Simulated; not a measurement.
# AlH5SeSi: rigid scan of one bond length

A script is to give a rigid scan of one bond length; the system is AlH5SeSi.

All numbers are computed with an electronic-structure code, driven from Python. Level of theory: r2SCAN/def2-SVP.

**1. The structure**

Bond lengths: Al1–Si2 2.297 Å, Si2–Se3 2.280 Å, Al1–H4 1.569 Å, Al1–H5 1.641 Å, Si2–H6 1.483 Å, Si2–H7 1.489 Å, Se3–H8 1.602 Å. Angles: Al1–Si2–Se3 108.5°, Al1–Si2–H6 109.7°, Al1–Si2–H7 109.7°, Se3–Si2–H6 110.4°, Se3–Si2–H7 110.1°, H6–Si2–H7 108.5°, Si2–Al1–H4 121.6°, Si2–Al1–H5 121.2°, H4–Al1–H5 117.2°, Si2–Se3–H8 88.5°.

Input file alh5sesi.xyz:

```xyz
8

Al   -1.11330    0.89810   -0.98630
Si    0.61690   -0.02480    0.21000
Se   -0.13210   -1.93250    1.20940
H    -1.79260    0.13050   -2.17450
H    -1.66300    2.40810   -0.65600
H     1.09110    0.94170    1.23050
H     1.74940   -0.33780   -0.70530
H     1.33580   -2.14040    1.81630
```

**2. Script**

scan_alh5sesi.py reads:

```python
"""Stretching a bond of AlH5SeSi, the rest held rigid."""

import warnings

import dft as az
import numpy as np

warnings.simplefilter("ignore", az.DeckWarning)

geometry = az.Crystal.molecule_from_extxyz("alh5sesi.xyz")

symbols = [site.symbol for site in geometry.cartesian_sites]
start = np.array([site.position_ang for site in geometry.cartesian_sites])
axis = (start[7] - start[2]) / np.linalg.norm(start[7] - start[2])
moving = [7]
lengths, energies = [1.41, 1.474, 1.538, 1.602, 1.666, 1.73, 1.794, 1.89], []
for length in lengths:
    xyz = start.copy()
    xyz[moving] += (length - np.linalg.norm(start[7] - start[2])) * axis
    point = az.Crystal.molecule()
    for symbol, place in zip(symbols, xyz):
        point = point.atom(symbol, place.tolist())
    setup = point.calculation()
    setup = setup.basis(gaussian="def2-SVP")
    setup = setup.functional("r2scan")
    summary = setup.run(threads=1).report
    energies.append(summary["free_energy_ev"])
    print(f"r = {length:6.3f} A  E = {energies[-1]:.5f} eV  <S^2> = {abs(summary['mean_field']['state']['spin_squared']):.3f}")

# quartic fit about the minimum
fit = np.polynomial.Polynomial.fit(lengths, np.array(energies) - min(energies), 4).convert()
roots = [r.real for r in fit.deriv().roots() if abs(r.imag) < 1e-9 and fit.deriv(2)(r.real) > 0]
r_e = min(roots, key=lambda r: abs(r - lengths[int(np.argmin(energies))]))
print(f"minimum of the fit at {r_e:.4f} A, force constant {fit.deriv(2)(r_e):.2f} eV/A^2")
```

**3. The input behind the calls**

The package turns the script's settings into the engine's input (first run):

```yaml
crystal:
  periodic: [false, false, false]
  atoms:
    - { symbol: Al, position_ang: [-1.1133, 0.8981, -0.9863] }
    - { symbol: Si, position_ang: [0.6169, -0.0248, 0.21] }
    - { symbol: Se, position_ang: [-0.1321, -1.9325, 1.2094] }
    - { symbol: H, position_ang: [-1.7926, 0.1305, -2.1745] }
    - { symbol: H, position_ang: [-1.663, 2.4081, -0.656] }
    - { symbol: H, position_ang: [1.0911, 0.9417, 1.2305] }
    - { symbol: H, position_ang: [1.7494, -0.3378, -0.7053] }
    - { symbol: H, position_ang: [1.1599030148671794, -2.115487551461875, 1.7435757815402215] }
basis:
  gaussian:
    orbitals: def2-SVP
hamiltonian:
  xc: r2scan
```

**4. The run**

Started as:

```bash
$ python scan_alh5sesi.py
```

Output:

```text
r =  1.410 A  E = -79891.10986 eV  <S^2> = 0.000
r =  1.474 A  E = -79891.15727 eV  <S^2> = 0.000
r =  1.538 A  E = -79891.11645 eV  <S^2> = 0.000
r =  1.602 A  E = -79891.01170 eV  <S^2> = 0.000
r =  1.666 A  E = -79890.86154 eV  <S^2> = 0.000
r =  1.730 A  E = -79890.68012 eV  <S^2> = 0.000
r =  1.794 A  E = -79890.47822 eV  <S^2> = 0.000
r =  1.890 A  E = -79890.15427 eV  <S^2> = 0.000
minimum of the fit at 1.4735 A, force constant 21.24 eV/A^2
```

Run time: 43 s. Hardware: 1 thread of Arm Neoverse V1, shared host; peak memory 0.22 GiB.

**5. Inputs of later runs**

The engine's inputs for some of the other runs:

Run 6, against run 1:

```diff
@@ -11 +11 @@
-    - { symbol: H, position_ang: [1.1599030148671794, -2.115487551461875, 1.7435757815402215] }
+    - { symbol: H, position_ang: [1.4531235572483832, -2.1570166411553506, 1.8648071645848108] }
```

Run 7, against run 1:

```diff
@@ -11 +11 @@
-    - { symbol: H, position_ang: [1.1599030148671794, -2.115487551461875, 1.7435757815402215] }
+    - { symbol: H, position_ang: [1.5117676657246242, -2.1653224590940456, 1.8890534411937288] }
```

Run 8, against run 1:

```diff
@@ -11 +11 @@
-    - { symbol: H, position_ang: [1.1599030148671794, -2.115487551461875, 1.7435757815402215] }
+    - { symbol: H, position_ang: [1.599733828438985, -2.177781186002088, 1.9254228561071054] }
```

**6. The runs side by side**

The 8 runs, in the order started:

| run | distance (Å) | energy from run 2 (eV) | SCF cycles | CPU time (s) |
| --- | --- | --- | --- | --- |
| 1 | 1.41 | 0.0474 | 15 | 5.3 |
| 2 | 1.47 | 0.0000 | 16 | 5.3 |
| 3 | 1.54 | 0.0408 | 16 | 5.3 |
| 4 | 1.60 | 0.1456 | 16 | 5.1 |
| 5 | 1.67 | 0.2957 | 16 | 5.4 |
| 6 | 1.73 | 0.4771 | 16 | 5.3 |
| 7 | 1.79 | 0.6791 | 16 | 5.3 |
| 8 | 1.89 | 1.0030 | 15 | 4.9 |

**7. Results**

| quantity | value |
| --- | --- |
| bond length at the fit's minimum | 1.4735 Å |
| runs compared | 8 |
| range of energy | 1.003 eV |
| lowest point, distance (Å) | 1.47 |

The lowest point, at 1.47, lies inside the range. The ends stand 0.0474 and 1 eV above it. The distance scanned is the script's pair 2, 7. Notes:
- The rest of the molecule is held rigid at a force-field or estimated start geometry, and the basis set is modest; single-reference methods fail as a bond breaks.
- The orbitals are restricted, so S² is zero by construction.
